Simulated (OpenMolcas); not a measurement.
**FH3NSn (SMILES [NH2][SnH][F]), step by step**

Wanted: a series of 9 runs (UHF/ANO-R1, CASSCF(7,7)/ANO-R1, RASSCF(7,9)/ANO-R1, CASPT2(7,7)/ANO-R1, MC-PDFT[ftPBE](7,7)/ANO-R1, MC-PDFT[ftBLYP](7,7)/ANO-R1) of FH3NSn. 

The calculation is run with OpenMolcas 26.06.

## 1. The structure to begin with

The species is FH3NSn (6 atoms), typed as a doublet with charge 0. As SMILES, `[NH2][SnH][F]`. The coordinates come from a PBE0-D4/def2-TZVP relaxation.

Bond lengths: N1–Sn2 2.034 Å, Sn2–F3 1.936 Å, N1–H4 1.014 Å, N1–H5 1.013 Å, Sn2–H6 1.745 Å. Angles: N1–Sn2–F3 98.5°, N1–Sn2–H6 108.0°, F3–Sn2–H6 104.2°, Sn2–N1–H4 112.9°, Sn2–N1–H5 116.2°, H4–N1–H5 108.3°.

## 2. The energy at UHF/ANO-R1 (sfX2C, RICD fitting, scramble 0.25) (run 1)

step1.input

```
&GATEWAY
 BasisSet
 N.ANO-R1....
 N1 -0.572300 0.218600 -0.844500 angstrom
 End of Basis
 BasisSet
 Sn.ANO-R1....
 Sn2 0.196000 -0.531800 0.883000 angstrom
 End of Basis
 BasisSet
 F.ANO-R1....
 F3 2.076100 -0.368700 0.452600 angstrom
 End of Basis
 BasisSet
 H.ANO-R1....
 H4 -0.046400 -0.061900 -1.664800 angstrom
 H5 -1.552900 0.032100 -1.016500 angstrom
 H6 -0.058500 0.647800 2.143900 angstrom
 End of Basis
 RICD
 Finite
 RX2C

&SEWARD

&SCF
 UHF
 Spin
 2
 Scramble
 0.25
 PrOrbitals
 0
```

The run is started by

```bash
$ export MOLCAS_MEM=1860
$ pymolcas step1.input > step1.log
```

The program printed:

```text
--- Start Module: gateway ---

                                              &GATEWAY

                       available to each process: 1.9 GB of memory, 1 thread

++    Symmetry information:
      ---------------------

                    Character Table for C1

                             E
                    a        1  x, y, xy, Rz, z, xz, Ry, yz, Rx, I
--

++    Basis set information:
      ----------------------

      Basis set label: N.ANO-R...3S2P1D.

      Electronic valence basis set:
      ------------------
      Associated Effective Charge   7.000000 au
      Associated Actual Charge      7.000000 au
      Nuclear Model: Finite nucleus - Gaussian distribution
        Gaussian exponent, Xi/bohr**(-2):  6.28656E+08

[... 153 lines left out ...]
      Nuclear repulsion energy =  274.06124585
[... 47 lines left out ...]
                               UHF SCF        iterations: Energy and convergence statistics
[... 28 lines left out ...]
 *                                             SCF/KS-DFT Program, Final results                                             *
[... 97 lines left out ...]
      Title: Natural orbitals
[... 62 lines left out ...]
++    Molecular properties:
      ---------------------

      Charge (e):
                      =   -0.0000
      Dipole Moment (debye):
      Origin of the operator (angstrom)=    0.3416   -0.4302    0.6548
                   X= -3.3388E+00               Y= -1.9081E+00               Z=  1.6810E-01           Total=  3.8492E+00
      Quadrupole Moment (debye*angstrom):
      Origin of the operator (angstrom)=    0.3416   -0.4302    0.6548
                  XX= -4.1332E+01              XY=  4.7447E-01              XZ=  1.5473E+00              YY= -3.9872E+01
                  YZ=  8.9714E-01              ZZ= -3.5255E+01
      In traceless form (debye*angstrom)
                  XX= -3.7684E+00              XY=  7.1171E-01              XZ=  2.3209E+00              YY= -1.5789E+00
                  YZ=  1.3457E+00              ZZ=  5.3472E+00
--

--- Stop Module: scf /rc=_RC_ALL_IS_WELL_ ---
--- Module scf spent 4 seconds ---

.##################.
.# Happy landing! #.
.##################.

    Timing: Wall=13.56 User=12.46 System=1.03
```

Wall time 14 s (1 thread of Arm Neoverse V2, shared host); peak memory 0.27 GiB.

## 3. The excited states at CASSCF(7,7)/ANO-R1 (sfX2C, RICD fitting, 5 states averaged) (run 2)

step2.input

```
* FH3NSn CASSCF
>>> EXPORT MOLCAS_PRINT=2
&GATEWAY
BasisSet
N.ANO-R1....
N1 -0.572300 0.218600 -0.844500 angstrom
End of Basis
BasisSet
Sn.ANO-R1....
Sn2 0.196000 -0.531800 0.883000 angstrom
End of Basis
BasisSet
F.ANO-R1....
F3 2.076100 -0.368700 0.452600 angstrom
End of Basis
BasisSet
H.ANO-R1....
H4 -0.046400 -0.061900 -1.664800 angstrom
H5 -1.552900 0.032100 -1.016500 angstrom
H6 -0.058500 0.647800 2.143900 angstrom
End of Basis
RICD
Finite
RX2C
&SEWARD
&RASSCF
FileOrb=$CurrDir/step1.UnaOrb
Spin=2
Nactel=7 0 0
Inactive=31
Ras2=7
CIRoot=5 5 1
OrbListing=Few
```

The run is started by

```bash
$ export MOLCAS_MEM=1860
$ pymolcas step2.input > step2.log
```

The program printed:

```text
--- Start Module: gateway ---

                                              &GATEWAY

                       available to each process: 1.9 GB of memory, 1 thread

++    Symmetry information:
      ---------------------

                    Character Table for C1

                             E
                    a        1  x, y, xy, Rz, z, xz, Ry, yz, Rx, I
--

++    Basis set information:
      ----------------------

      Basis set label: N.ANO-R...3S2P1D.

      Electronic valence basis set:
      ------------------
      Associated Effective Charge   7.000000 au
      Associated Actual Charge      7.000000 au
      Nuclear Model: Finite nucleus - Gaussian distribution
        Gaussian exponent, Xi/bohr**(-2):  6.28656E+08

[... 243 lines left out ...]
      printout of CI-coefficients larger than  0.05 for root  1
[... 19 lines left out ...]
      conf/sym  1111111     Coeff  Weight
[... 27 lines left out ...]
      Natural orbitals and occupation numbers for root  2
[... 32 lines left out ...]
::    RASSCF root number  1 Total energy:  -6329.64735678
[... 192 lines left out ...]
      Dipole Moment (debye):
[... 446 lines left out ...]
      Natural orbitals for root   2 are written to the RASORB.2 file
[... 7 lines left out ...]
      Spin density orbitals for root   5 are written to the SPDORB.5 file
[... 1 line left out ...]
--- Stop Module: rasscf /rc=_RC_ALL_IS_WELL_ ---
           step2.RasOrb step2.RasOrb.1 step2.RasOrb.2 step2.RasOrb.3 step2.RasOrb.4 step2.RasOrb.5 step2.rasscf.h5 step2.SpdOrb.1 step2.SpdOrb.2 step2.SpdOrb.3 step2.SpdOrb.4
           step2.SpdOrb.5 xmldump
--- Module rasscf spent 10 seconds ---

.##################.
.# Happy landing! #.
.##################.

    Timing: Wall=19.31 User=17.78 System=1.37
```

It took 20 s on 1 thread of Arm Neoverse V2, shared host; peak memory 0.27 GiB.

The roots found:

```
excited state  energy (eV)
            1        3.074
            2        4.584
            3        4.802
            4        5.951
```


## 4. The vertical excitations at CASSCF(7,7)/ANO-R1 (sfX2C, RICD fitting, 5 states averaged) (run 9)

step9.inp

```
>>> EXPORT MOLCAS_PRINT=2

&GATEWAY
 BasisSet
 N.ANO-R1....
 N1 -0.572300 0.218600 -0.844500 angstrom
 End of Basis
 BasisSet
 Sn.ANO-R1....
 Sn2 0.196000 -0.531800 0.883000 angstrom
 End of Basis
 BasisSet
 F.ANO-R1....
 F3 2.076100 -0.368700 0.452600 angstrom
 End of Basis
 BasisSet
 H.ANO-R1....
 H4 -0.046400 -0.061900 -1.664800 angstrom
 H5 -1.552900 0.032100 -1.016500 angstrom
 H6 -0.058500 0.647800 2.143900 angstrom
 End of Basis
 RICD
 Finite
 RX2C

&SEWARD

&RASSCF
 FileOrb=$CurrDir/step2.RasOrb
 Spin=2
 Nactel=7 0 0
 Inactive=31
 Ras2=7
 CIRoot=5 5 1
 OrbListing=Few

&RASSI
 NrOfJobIphs=1 all
```

The run is started by

```bash
$ export MOLCAS_MEM=1860
$ pymolcas step9.inp > step9.log
```

The program printed:

```text
--- Start Module: gateway ---

                                              &GATEWAY

                       available to each process: 1.9 GB of memory, 1 thread

++    Symmetry information:
      ---------------------

                    Character Table for C1

                             E
                    a        1  x, y, xy, Rz, z, xz, Ry, yz, Rx, I
--

++    Basis set information:
      ----------------------

      Basis set label: N.ANO-R...3S2P1D.

      Electronic valence basis set:
      ------------------
      Associated Effective Charge   7.000000 au
      Associated Actual Charge      7.000000 au
      Nuclear Model: Finite nucleus - Gaussian distribution
        Gaussian exponent, Xi/bohr**(-2):  6.28656E+08

[... 153 lines left out ...]
      Nuclear repulsion energy =  274.06124585
[... 100 lines left out ...]
      energy=   -6329.534386
[... 26 lines left out ...]
      energy=   -6329.428660
[... 30 lines left out ...]
      RASSCF energy for state  5                  -6329.42866018
[... 174 lines left out ...]
      Von Neumann Entropy (Root   2) =  1.02017
[... 477 lines left out ...]
      Natural orbitals for root   2 are written to the RASORB.2 file
[... 89 lines left out ...]
::    RASSI State    1     Total energy:   -6329.64735682437276
[... 62 lines left out ...]
 O_p : dipole oscillator strength in velocity gauge
[... 13 lines left out ...]
 Number of problematic transitions =                    10

--

 Electric-dipole - electric-octupole not included
 Electric-dipole - magnetic-quadrupole not included

      ****************************************************************************************************
      *                                    Special properties section                                    *
      ****************************************************************************************************

--- Stop Module: rassi /rc=_RC_ALL_IS_WELL_ ---

.##################.
.# Happy landing! #.
.##################.

    Timing: Wall=13.90 User=12.50 System=1.27
```

Wall time 14 s (1 thread of Arm Neoverse V2, shared host); peak memory 0.27 GiB.

The roots found:

```
excited state  energy (eV)  strength
            1        3.074    0.0711
            2        4.584    0.0191
            3        4.802    0.0673
            4        5.951    0.0943
```

## 5. The series

```
run                                                                                                              level       task  scramble      active rule  partner   energy (Eh)  dipole moment (D) of the reference  wall time
  1                                                                    UHF/ANO-R1 (sfX2C, RICD fitting, scramble 0.25)     energy      0.25                –     base  -6329.624393                                3.85       14 s
  2                                                        CASSCF(7,7)/ANO-R1 (sfX2C, RICD fitting, 5 states averaged)    excited         –  frontier window     base  -6329.647357                                4.08       20 s
  3                                                        RASSCF(7,9)/ANO-R1 (sfX2C, RICD fitting, 5 states averaged)    excited         –  frontier window     base  -6329.654980                                4.02       28 s
  4      CASPT2(7,7)/ANO-R1 (sfX2C, RICD fitting, fock type G3, ipea shift 0.5 Eh, pt2 variant XMS, real shift 0.1 Eh)    excited         –  frontier window     base  -6330.416554                                4.08       23 s
  5                                                MC-PDFT[ftPBE](7,7)/ANO-R1 (sfX2C, RICD fitting, 5 states averaged)    excited         –  frontier window     base  -6333.133478                                4.08       19 s
  6                            MC-PDFT[ftBLYP](7,7)/ANO-R1 (sfX2C, RICD fitting, hybrid share 0.25, 5 states averaged)    excited         –  frontier window  rattled  -6332.822519                                3.88       23 s
  7   CASPT2(7,7)/ANO-R1 (sfX2C, RICD fitting, casscf solver Home, ipea shift 0 Eh, pt2 variant SS, 5 states averaged)    excited         –  frontier window     base  -6330.412590                                4.08       22 s
  8  CASPT2(7,7)/ANO-R1 (sfX2C, RICD fitting, ipea shift 0.25 Eh, multiplet size 2, pt2 variant SS, real shift 0.1 Eh)  magnetism         –  frontier window     base  -6330.408454                                   –       22 s
  9                                                        CASSCF(7,7)/ANO-R1 (sfX2C, RICD fitting, 5 states averaged)    excited         –  frontier window     base  -6329.647357                                4.08       14 s
```

## 6. Summary of results

| quantity | value |
| --- | --- |
| run 9, CASSCF(7,7)/ANO-R1: energy of the lowest of 5 roots | -6329.64736 Eh |
| run 9, CASSCF(7,7)/ANO-R1: dipole moment (CASSCF density) | 4.08 D |
| run 9, CASSCF(7,7)/ANO-R1: lowest excitation energy within this active space | 3.07 eV |

**Reading.** All runs together took 3.1 min, the longest 28 s.
